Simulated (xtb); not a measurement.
**GFN2-xTB run of C12H22 (bicyclohexyl)**

We compute a structure relaxation of C12H22 (bicyclohexyl). 

Program for the calculation: xtb 6.7.1 later snapshot.

1 further run of the same task is left out (set aside as unsound or not needed).

### Step 1. Starting point

C12H22: 34 atoms, total charge 0, spin state singlet. SMILES: `C1CCC(C2CCCCC2)CC1`. All atoms were displaced at random from a relaxed shape. The run starts from this shape.

Some bond lengths: C1–C2 1.534 Å, C2–C3 1.538 Å, C3–C4 1.656 Å, C4–C5 1.542 Å, C5–C6 1.636 Å, C6–C7 1.447 Å, C7–C8 1.637 Å, C8–C9 1.717 Å, C5–C10 1.664 Å, C9–C10 1.449 Å, C4–C11 1.553 Å, C1–C12 1.587 Å, C11–C12 1.490 Å, C1–H13 1.046 Å, C1–H14 1.196 Å, C2–H15 1.124 Å. Some angles: C1–C2–C3 108.2°, C2–C1–C12 112.7°, C2–C3–C4 105.5°, C3–C4–C5 116.0°, C3–C4–C11 109.3°, C5–C4–C11 111.3°, C4–C5–C6 113.4°, C4–C5–C10 106.3°, C6–C5–C10 107.3°, C5–C6–C7 109.9°.

### Step 2. A geometry optimisation at GFN2-xTB

input.inp

```
$chrg 0
$spin 0
$opt
   hessian=old
$end
```

struc.xyz

```xyz
34

C     -0.18826     0.83139     3.36817
C     -0.96293    -0.33902     2.74979
C     -0.13858    -0.89192     1.57472
C     -0.24074     0.25544     0.38500
C      0.87638     0.22819    -0.67706
C      0.46105     0.96795    -2.07610
C     -0.71227     0.33449    -2.63731
C     -0.37074    -1.13068    -3.28265
C      0.09796    -1.94635    -1.84608
C      1.14967    -1.37542    -1.02844
C     -0.36439     1.65957     1.03593
C      0.45188     1.78873     2.27614
H      0.52068     0.49903     4.06140
H     -1.00640     1.45949     3.97318
H     -0.93248    -1.21597     3.45233
H     -1.92300    -0.18689     2.44291
H     -0.46250    -1.75085     1.14722
H      0.95255    -0.95849     1.82025
H     -1.17832    -0.00035    -0.02096
H      1.78692     0.50012    -0.11661
H      1.39372     0.92875    -2.57563
H      0.25313     1.92495    -1.70765
H     -1.55072     0.34789    -2.19423
H     -0.68379     0.74919    -3.60828
H      0.61926    -1.27031    -3.74591
H     -1.20111    -1.64112    -3.69186
H      0.26076    -2.95838    -2.15470
H     -0.95834    -2.00392    -1.23197
H      1.35706    -1.90590    -0.21131
H      2.04382    -1.34435    -1.81780
H     -1.40133     1.92162     1.24419
H      0.11589     2.35017     0.33935
H      0.52865     2.83929     2.63779
H      1.45669     1.34683     2.10107
```

Started as:

```
$ xtb struc.xyz -I input.inp --opt normal | tee xtb.out
```

Log:

```text
* xtb version 6.7.1
[...]
          :  # basis functions                  70          :
[...]
          :  # electrons                        70          :
[...]
          :  Hamiltonian                  GFN2-xTB          :
[...]
          :  net charge                          0          :
          :  unpaired electrons                  0          :
[...]
   *** convergence criteria satisfied after 10 iterations ***
[...]
   *** GEOMETRY OPTIMIZATION CONVERGED AFTER 11 ITERATIONS ***
[...]
   *** convergence criteria satisfied after 3 iterations ***
[...]
         ::                     SUMMARY                     ::
         :::::::::::::::::::::::::::::::::::::::::::::::::::::
         :: total energy             -36.956862612473 Eh    ::
         :: gradient norm              0.000861736678 Eh/a0 ::
         :: HOMO-LUMO gap             12.164868399043 eV    ::
         ::.................................................::
         :: SCC energy               -37.494034160809 Eh    ::
         :: -> isotropic ES            0.004717287579 Eh    ::
         :: -> anisotropic ES          0.010011721089 Eh    ::
         :: -> anisotropic XC          0.019982084969 Eh    ::
         :: -> dispersion             -0.029484317675 Eh    ::
         :: repulsion energy           0.537171548336 Eh    ::
         :: add. restraining           0.000000000000 Eh    ::
         :: total charge               0.000000000000 e     ::
         :::::::::::::::::::::::::::::::::::::::::::::::::::::
[...]
        35        2.0000           -0.3954633             -10.7611 (HOMO)
        36                          0.0515873               1.4038 (LUMO)
[...]
     #   Z          covCN         q      C6AA      α(0)
     1   6          3.804    -0.055    21.561     6.611
     2   6          3.804    -0.054    21.541     6.608
     3   6          3.806    -0.056    21.584     6.614
     4   6          3.852    -0.022    20.933     6.507
     5   6          3.852    -0.021    20.910     6.504
     6   6          3.807    -0.058    21.603     6.616
     7   6          3.804    -0.053    21.530     6.606
     8   6          3.806    -0.054    21.542     6.607
     9   6          3.805    -0.053    21.531     6.606
    10   6          3.808    -0.059    21.634     6.621
    11   6          3.806    -0.059    21.632     6.621
    12   6          3.803    -0.054    21.534     6.607
    13   1          0.924     0.025     2.659     2.550
    14   1          0.924     0.025     2.657     2.549
[...]
     #   Z sym  total        # sym  WBO       # sym  WBO       # sym  WBO
 ---------------------------------------------------------------------------
     1   6      3.998 --    12      1.005     2      1.005    14      0.982
                            13      0.982
     2   6      3.998 --     3      1.008     1      1.005    16      0.980
                            15      0.979
     3   6      3.998 --     2      1.008     4      0.995    17      0.977
                            18      0.975
     4   6      3.995 --     3      0.995    11      0.992     5      0.986
                            19      0.966
     5   6      3.995 --    10      0.996     6      0.996     4      0.986
                            20      0.967
     6   6      3.997 --     7      1.009     5      0.996    21      0.977
                            22      0.971
     7   6      3.998 --     8      1.009     6      1.009    24      0.977
[...]
molecular dipole:
                 x           y           z       tot (Debye)
 q only:        0.008      -0.007      -0.010
   full:        0.012       0.003      -0.009       0.038
molecular quadrupole (traceless):
[...]
          | TOTAL ENERGY              -36.956862612473 Eh   |
          | GRADIENT NORM               0.000861736678 Eh/α |
          | HOMO-LUMO GAP              12.164868399043 eV   |
           -------------------------------------------------
[...]
```

Standard error:

```text
normal termination of xtb
```

Wall time 0.28 s (1 thread of Arm Neoverse V1, shared host).

Step by step:

| step | energy from the first frame kept (eV) |
| --- | --- |
| 0 | 0.0000 |
| 1 | -3.2963 |
| 2 | -4.1120 |
| 3 | -4.1569 |
| 4 | -4.1675 |
| 5 | -4.1703 |
| 6 | -4.1713 |
| 7 | -4.1716 |
| 8 | -4.1718 |
| 9 | -4.1720 |
| 10 | -4.1721 |

After the run. Some bond lengths: C1–C2 1.533 Å, C2–C3 1.525 Å, C3–C4 1.537 Å, C4–C5 1.543 Å, C5–C6 1.536 Å, C6–C7 1.526 Å, C7–C8 1.525 Å, C8–C9 1.525 Å, C5–C10 1.535 Å, C9–C10 1.525 Å, C4–C11 1.543 Å, C1–C12 1.532 Å, C11–C12 1.525 Å, C1–H13 1.092 Å, C1–H14 1.092 Å, C2–H15 1.092 Å. Some angles: C1–C2–C3 110.4°, C2–C1–C12 110.7°, C2–C3–C4 110.7°, C3–C4–C5 112.1°, C3–C4–C11 109.3°, C5–C4–C11 111.2°, C4–C5–C6 112.6°, C4–C5–C10 114.1°, C6–C5–C10 107.6°, C5–C6–C7 112.9°.

### Step 3. Results

At GFN2-xTB:

| quantity | value |
| --- | --- |
| total energy at the end | -36.95686 Eh |
| dipole moment | 0.04 D |
| HOMO energy | -10.76 eV |
| LUMO energy | 1.40 eV |
| HOMO–LUMO gap | 12.16 eV |
| dispersion energy | -77.41 kJ/mol |
| mean polarisability (D4 model) | 134.9 bohr³ |

At the final geometry: Some bond lengths: C1–C2 1.533 Å, C2–C3 1.525 Å, C3–C4 1.537 Å, C4–C5 1.543 Å, C5–C6 1.536 Å, C6–C7 1.526 Å, C7–C8 1.525 Å, C8–C9 1.525 Å, C5–C10 1.535 Å, C9–C10 1.525 Å, C4–C11 1.543 Å, C1–C12 1.532 Å, C11–C12 1.525 Å, C1–H13 1.092 Å, C1–H14 1.092 Å, C2–H15 1.092 Å. Some angles: C1–C2–C3 110.4°, C2–C1–C12 110.7°, C2–C3–C4 110.7°, C3–C4–C5 112.1°, C3–C4–C11 109.3°, C5–C4–C11 111.2°, C4–C5–C6 112.6°, C4–C5–C10 114.1°, C6–C5–C10 107.6°, C5–C6–C7 112.9°. The optimisation took 11 steps and changed the energy by -4.172 eV.
